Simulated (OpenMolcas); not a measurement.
**[VCl4]− (SMILES [Cl][V-]([Cl])([Cl])[Cl]): a chain of runs**

Aim: a series of 11 runs (ROHF/ANO-RCC-MB, CASSCF(2,5)/ANO-RCC-VDZP, CASPT2[IPEA 0](2,5)/ANO-RCC-VDZP, PC-NEVPT2(2,5)/ANO-RCC-VDZP, MC-PDFT[trevPBE](2,5)/ANO-RCC-VDZP, SC-NEVPT2(2,5)/ANO-RCC-VDZP) of Cl4V. 

The results are computed with OpenMolcas 26.06.

1 further run of the same task is left out (set aside as unsound or not needed).

## (1) The system as given

[VCl4]−: 5 atoms, total charge -1, spin state triplet. As SMILES, `[Cl][V-]([Cl])([Cl])[Cl]`. Geometry: a GFN2-xTB relaxation, a rough one for these elements and not checked as a minimum.

Bond lengths: V1–Cl2 2.138 Å, V1–Cl3 2.135 Å, V1–Cl4 2.136 Å, V1–Cl5 2.136 Å. Angles: Cl2–V1–Cl3 109.5°, Cl2–V1–Cl4 109.5°, Cl2–V1–Cl5 109.5°, Cl3–V1–Cl4 109.4°, Cl3–V1–Cl5 109.5°, Cl4–V1–Cl5 109.4°.

## (2) The energy at ROHF/ANO-RCC-MB (DKH2) (run 1)

Input file step1.input:

```
>>> EXPORT MOLCAS_PRINT=2

&gateway
 coord
 5
 angstrom
 V        0.000840      -0.000380       0.000210
 Cl       0.009680      -0.015210       2.137740
 Cl       2.009720       0.010120      -0.721620
 Cl      -1.014100       1.746110      -0.695660
 Cl      -1.006140      -1.740640      -0.720670
 basis=ANO-RCC-MB
 group=NoSym

&seward

&scf
 uhf
 charge=-1
 spin=3
 prorbitals=1 2

&rasscf
 fileorb=$Project.UnaOrb
 spin=3
 nactel=2 0 0
 inactive=45
 ras2=2
 outorbitals=Canonical
 orblisting=Nothing
```

Run with:

```
$ export MOLCAS_MEM=1860
$ pymolcas step1.input > step1.log
```

The program printed:

```text
--- Start Module: gateway ---
[...]
--- Stop Module: gateway /rc=_RC_ALL_IS_WELL_ ---
[...]
      Basis functions           54
[...]
--- Start Module: scf ---
[...]
       Convergence after  18 Iterations
[...]
::    Total SCF energy                              -2792.0505619764
[...]
      Total spin, S                                     1.0055990483
[...]
--- Stop Module: scf /rc=_RC_ALL_IS_WELL_ ---
[...]
--- Start Module: rasscf ---
[...]
      Number of active orbitals                  2
[...]
      Spin quantum number                      1.0
[...]
      Active orbitals                            2
[...]
      Number of CSFs                             1
[...]
      Number of root(s) required                 1
[...]
      Convergence after  8 iterations
[...]
      printout of CI-coefficients larger than  0.05 for root  1
      energy=   -2792.048906
      conf/sym  11     Coeff  Weight
             1  uu   1.00000 1.00000
      Natural orbitals and occupation numbers for root  1
      sym 1:   1.000000   1.000000
      ************************************************************************************************************************
      *                                                    Final results                                                     *
[...]
::    RASSCF root number  1 Total energy:  -2792.04890635
[...]
      Total electronic charge=   92.000000
      Total            charge=   -1.000000
[...]
      Dipole Moment (debye):
      Origin of the operator (angstrom)=    0.0001   -0.0000    0.0000
                   X=  1.1249E-02               Y= -4.3850E-03               Z= -4.4969E-03           Total=  1.2884E-02
      Center of Charge (angstrom)
[...]
--- Stop Module: rasscf /rc=_RC_ALL_IS_WELL_ ---
[...]
```

Run time: 8.7 s. Hardware: 1 thread of Arm Neoverse V2, shared host; peak memory 0.39 GiB.

## (3) The excited states at CASSCF(2,5)/ANO-RCC-VDZP (DKH2, RICD fitting, 5 states averaged) (run 2)

Input file step2.inp:

```
>>> EXPORT MOLCAS_PRINT=2

&GATEWAY
  Coord
  5
  angstrom
  V        0.000840      -0.000380       0.000210
  Cl       0.009680      -0.015210       2.137740
  Cl       2.009720       0.010120      -0.721620
  Cl      -1.014100       1.746110      -0.695660
  Cl      -1.006140      -1.740640      -0.720670
  Basis=ANO-RCC-MB
  Group=NoSym

&SEWARD

&RASSCF
  FileOrb=$CurrDir/step1.RasOrb
  Spin=3
  Nactel=2 0 0
  Inactive=45
  Ras2=5
  CIRoot=5 5 1
  OrbListing=Nothing
>>> COPY $Project.RunFile RUNFIL1
>>> COPY $Project.RasOrb INPORB

&GATEWAY
  Coord
  5
  angstrom
  V        0.000840      -0.000380       0.000210
  Cl       0.009680      -0.015210       2.137740
  Cl       2.009720       0.010120      -0.721620
  Cl      -1.014100       1.746110      -0.695660
  Cl      -1.006140      -1.740640      -0.720670
  Basis=ANO-RCC-VDZP
  Group=NoSym
  RICD

&SEWARD
>>> COPY $Project.RunFile RUNFIL2

&EXPBAS

&RASSCF
  FileOrb=$Project.ExpOrb
  Spin=3
  Nactel=2 0 0
  Inactive=45
  Ras2=5
  CIRoot=5 5 1
  OrbListing=Nothing
  OrbAppear=Compact
```

Run with:

```
$ export MOLCAS_MEM=1860
$ pymolcas step2.inp > step2.log
```

The program printed:

```text
--- Start Module: gateway ---
[...]
      Basis functions           54
[...]
      Number of active orbitals                  5
[...]
      Spin quantum number                      1.0
[...]
      Active orbitals                            5
[...]
      Number of CSFs                            10
[...]
      Number of root(s) required                 5
[...]
      Convergence after 11 iterations
[...]
      printout of CI-coefficients larger than  0.05 for root  1
      energy=   -2792.048009
      conf/sym  11111     Coeff  Weight
             1  uu000  -0.91981 0.84604
             2  u0u00   0.27006 0.07293
             6  0u0u0   0.27236 0.07418
             8  00uu0  -0.08125 0.00660
[...]
      Natural orbitals and occupation numbers for root  1
      sym 1:   0.999999   0.999999   0.000001   0.000001   0.000000
      Natural orbitals and occupation numbers for root  2
      sym 1:   0.291050   0.708950   0.708950   0.291050   0.000000
      Natural orbitals and occupation numbers for root  3
      sym 1:   0.191735   0.808265  -0.000000   0.808265   0.191735
[...]
::    RASSCF root number  1 Total energy:  -2792.04800915
::    RASSCF root number  2 Total energy:  -2792.01247625
[...]
      Basis functions          106
[...]
--- Start Module: expbas ---
[...]
      Convergence after 12 iterations
[...]
      Natural orbitals and occupation numbers for root  2
      sym 1:   0.533247   0.466753   0.466753   0.533247   0.000000
      Natural orbitals and occupation numbers for root  3
      sym 1:   0.253498   0.746502   0.253498  -0.000000   0.746502
      Natural orbitals and occupation numbers for root  4
      sym 1:   0.716687   0.283313   0.283313   0.000000   0.716687
      Natural orbitals and occupation numbers for root  5
      sym 1:   0.936452   0.936452   0.063548   0.063548   0.000000
      ************************************************************************************************************************
      *                                                    Final results                                                     *
[...]
::    RASSCF root number  2 Total energy:  -2792.16265313
::    RASSCF root number  3 Total energy:  -2792.16217564
::    RASSCF root number  4 Total energy:  -2792.16207521
::    RASSCF root number  5 Total energy:  -2792.14077456
[...]
      Total electronic charge=   92.000000
      Total            charge=   -1.000000
[...]
      Dipole Moment (debye):
      Origin of the operator (angstrom)=    0.0001   -0.0000    0.0000
                   X=  1.8612E-01               Y= -2.9723E-01               Z=  1.1639E-01           Total=  3.6950E-01
      Center of Charge (angstrom)
[...]
```

Wall time 25 s (1 thread of Arm Neoverse V2, shared host); peak memory 0.39 GiB.

The roots found:

```
excited state  energy (eV)
            1        0.913
            2        0.926
            3        0.929
            4        1.508
```

Runs 3 to 9 aren't shown in full; the table further down has their settings and results.

## (4) A single-point energy at SC-NEVPT2(2,5)/ANO-RCC-VDZP (DKH2, RICD fitting, pt2 variant SC-NEVPT2) (run 10)

Input file step10.input:

```
* Cl4V NEVPT2

&GATEWAY
 Coord
 5
 angstrom
 V        0.000840      -0.000380       0.000210
 Cl       0.009680      -0.015210       2.137740
 Cl       2.009720       0.010120      -0.721620
 Cl      -1.014100       1.746110      -0.695660
 Cl      -1.006140      -1.740640      -0.720670
 Basis = ANO-RCC-VDZP
 Group = NoSym
 RICD

&SEWARD

&RASSCF
 FileOrb = $CurrDir/step2.RasOrb
 Spin = 3
 Nactel = 2 0 0
 Inactive = 45
 Ras2 = 5
 OrbListing = Nothing
 OrbAppear = Compact

&CASPT2
 SC-NEVPT2
```

Run with:

```
$ export MOLCAS_MEM=1860
$ pymolcas step10.input > step10.log
```

The program printed:

```text
--- Start Module: gateway ---
[...]
--- Stop Module: gateway /rc=_RC_ALL_IS_WELL_ ---
[...]
      Basis functions          106
[...]
--- Start Module: rasscf ---
[...]
      Number of active orbitals                  5
[...]
      Spin quantum number                      1.0
[...]
      Active orbitals                            5
[...]
      Number of CSFs                            10
[...]
      Number of root(s) required                 1
[...]
      Convergence after 73 iterations
[...]
      printout of CI-coefficients larger than  0.05 for root  1
      energy=   -2792.201547
      conf/sym  11111     Coeff  Weight
             1  uu000   0.99927 0.99854
      Natural orbitals and occupation numbers for root  1
      sym 1:   0.998545   0.998545   0.000000   0.001455   0.001455
      ************************************************************************************************************************
      *                                                    Final results                                                     *
[...]
::    RASSCF root number  1 Total energy:  -2792.20154698
[...]
      Total electronic charge=   92.000000
      Total            charge=   -1.000000
[...]
      Dipole Moment (debye):
      Origin of the operator (angstrom)=    0.0001   -0.0000    0.0000
                   X=  1.2309E-02               Y= -4.4320E-03               Z= -7.6909E-03           Total=  1.5175E-02
      Center of Charge (angstrom)
[...]
--- Stop Module: rasscf /rc=_RC_ALL_IS_WELL_ ---
[...]
--- Start Module: caspt2 ---
[...]
      E2 (Variational):          -0.8910030489
[...]
      E2 (Variational):          -0.8886183232
      Total energy:           -2793.0901652996
[...]
      Reference weight:           0.75267
[...]
::    SC-NEVPT2 Root  1     Total energy:  -2793.09016530
[...]
--- Stop Module: caspt2 /rc=_RC_ALL_IS_WELL_ ---
[...]
```

It took 43 s on 1 thread of Arm Neoverse V2, shared host; peak memory 0.18 GiB.

## (5) The vertical excitations at CASPT2[IPEA 0](2,5)/ANO-RCC-VDZP (DKH2, RICD fitting, fock type G1, ipea shift 0 Eh, pt2 variant XDW, real shift 0.3 Eh) (run 11)

Input file step11.input:

```
* Cl4V CASPT2
>>> EXPORT MOLCAS_PRINT=2

&GATEWAY
 COORD
 5
 angstrom
 V        0.000840      -0.000380       0.000210
 Cl       0.009680      -0.015210       2.137740
 Cl       2.009720       0.010120      -0.721620
 Cl      -1.014100       1.746110      -0.695660
 Cl      -1.006140      -1.740640      -0.720670
 BASIS=ANO-RCC-VDZP
 GROUP=NoSym
 RICD

&SEWARD

&RASSCF
 FILEORB=$CurrDir/step2.RasOrb
 SPIN=3
 NACTEL=2 0 0
 INACTIVE=45
 RAS2=5
 CIROOT=5 5 1
 ORBLISTING=Nothing
 ORBAPPEAR=Compact

&CASPT2
 XMULTISTATE=all
 DWMS=10
 DWTYPE=3
 IPEA=0
 SHIFT=0.3
 FOCKTYPE=G1
```

Run with:

```
$ export MOLCAS_MEM=1860
$ pymolcas step11.input > step11.log
```

The program printed:

```text
--- Start Module: gateway ---
[...]
--- Stop Module: gateway /rc=_RC_ALL_IS_WELL_ ---
[...]
      Basis functions          106
[...]
--- Start Module: rasscf ---
[...]
      Number of active orbitals                  5
[...]
      Spin quantum number                      1.0
[...]
      Active orbitals                            5
[...]
      Number of CSFs                            10
[...]
      Number of root(s) required                 5
[...]
      Convergence after  4 iterations
[...]
      printout of CI-coefficients larger than  0.05 for root  1
      energy=   -2792.196201
      conf/sym  11111     Coeff  Weight
             1  uu000  -0.89975 0.80956
             2  u0u00   0.29824 0.08895
             6  0u0u0   0.29944 0.08966
             8  00uu0  -0.10380 0.01077
[...]
      Natural orbitals and occupation numbers for root  1
      sym 1:   0.999987   0.999987   0.000013   0.000013   0.000000
      Natural orbitals and occupation numbers for root  2
      sym 1:   0.533273   0.466727   0.466727   0.533273  -0.000000
      Natural orbitals and occupation numbers for root  3
      sym 1:   0.253093   0.746907   0.253093  -0.000000   0.746907
      Natural orbitals and occupation numbers for root  4
      sym 1:   0.716736   0.283264   0.283264   0.000000   0.716736
      Natural orbitals and occupation numbers for root  5
      sym 1:   0.936464   0.936464   0.063536   0.063536  -0.000000
      ************************************************************************************************************************
      *                                                    Final results                                                     *
[...]
::    RASSCF root number  1 Total energy:  -2792.19620070
::    RASSCF root number  2 Total energy:  -2792.16265303
[...]
      Total electronic charge=   92.000000
      Total            charge=   -1.000000
[...]
      Dipole Moment (debye):
      Origin of the operator (angstrom)=    0.0001   -0.0000    0.0000
                   X=  1.8593E-01               Y= -2.9739E-01               Z=  1.1625E-01           Total=  3.6949E-01
      Center of Charge (angstrom)
[...]
--- Stop Module: rasscf /rc=_RC_ALL_IS_WELL_ ---
[...]
--- Start Module: caspt2 ---
[...]
::    XDW-CASPT2 Root  2     Total energy:  -2793.11405004
::    XDW-CASPT2 Root  3     Total energy:  -2793.11237763
::    XDW-CASPT2 Root  4     Total energy:  -2793.11163494
::    XDW-CASPT2 Root  5     Total energy:  -2793.08654046
[...]
--- Stop Module: caspt2 /rc=_RC_ALL_IS_WELL_ ---
[...]
```

It took 31 s on 1 thread of Arm Neoverse V2, shared host; peak memory 0.18 GiB.

The roots found:

```
excited state  energy (eV)
            1        0.807
            2        0.852
            3        0.872
            4        1.555
```

## (6) Overview of the runs

```
run                                                                                                                        level  integral approximation       task     partner   energy (Eh)  wall time
  1                                                                                                       ROHF/ANO-RCC-MB (DKH2)                    none     energy        base  -2792.048906      8.7 s
  2                                                             CASSCF(2,5)/ANO-RCC-VDZP (DKH2, RICD fitting, 5 states averaged)                    RICD    excited        base  -2792.196200       25 s
  3    CASSCF(2,5)/ANO-RCC-VDZP (DKH2, RICD fitting, multiplet size 3, 5 states averaged, second multiplicity 1, second roots 5)                    RICD  magnetism        base  -2792.196201       23 s
  4  CASPT2[IPEA 0](2,5)/ANO-RCC-VDZP (DKH2, RICD fitting, ipea shift 0 Eh, multiplet size 3, pt2 variant SS, 5 states averaged)                    RICD  magnetism        base  -2793.123683       46 s
  5                                PC-NEVPT2(2,5)/ANO-RCC-VDZP (DKH2, RICD fitting, pt2 variant QD-PC-NEVPT2, 5 states averaged)                    RICD    excited        base  -2793.099444       21 s
  6                                                   MC-PDFT[trevPBE](2,5)/ANO-RCC-VDZP (DKH2, RICD fitting, 5 states averaged)                    RICD    excited        base  -2795.689952       19 s
  7                                       CASPT2[IPEA 0](2,5)/ANO-RCC-VDZP (DKH2, RICD fitting, ipea shift 0 Eh, pt2 variant SS)                    RICD     energy  other spin  -2793.072426       37 s
  8                                                      SC-NEVPT2(2,5)/ANO-RCC-VDZP (DKH2, RICD fitting, pt2 variant SC-NEVPT2)                    RICD     energy  other spin  -2793.045589       37 s
  9                                       CASPT2[IPEA 0](2,5)/ANO-RCC-VDZP (DKH2, RICD fitting, ipea shift 0 Eh, pt2 variant SS)                    RICD     energy        base  -2793.117757       43 s
 10                                                      SC-NEVPT2(2,5)/ANO-RCC-VDZP (DKH2, RICD fitting, pt2 variant SC-NEVPT2)                    RICD     energy        base  -2793.090165       43 s
 11     CASPT2[IPEA 0](2,5)/ANO-RCC-VDZP (DKH2, RICD fitting, fock type G1, ipea shift 0 Eh, pt2 variant XDW, real shift 0.3 Eh)                    RICD    excited        base  -2793.143690       31 s
```

## (7) What came out

| quantity | value |
| --- | --- |
| run 11, CASPT2[IPEA 0](2,5)/ANO-RCC-VDZP: energy of the lowest of 5 roots | -2793.14369 Eh |
| run 11, CASPT2[IPEA 0](2,5)/ANO-RCC-VDZP: lowest excitation energy within this active space | 0.81 eV |
| vertical energy of the singlet above the triplet, CASPT2[IPEA 0](2,5)/ANO-RCC-VDZP | 1.234 eV |
| vertical energy of the singlet above the triplet, SC-NEVPT2(2,5)/ANO-RCC-VDZP | 1.213 eV |

At CASPT2[IPEA 0](2,5)/ANO-RCC-VDZP: at this shape the singlet lies 1.23 eV (28 kcal/mol) above the triplet. At SC-NEVPT2(2,5)/ANO-RCC-VDZP: at this shape the singlet lies 1.21 eV (117 kJ/mol) above the triplet. In run 1 the basis is minimal, so the values are rough. All runs together took 5.5 min, the longest 46 s.
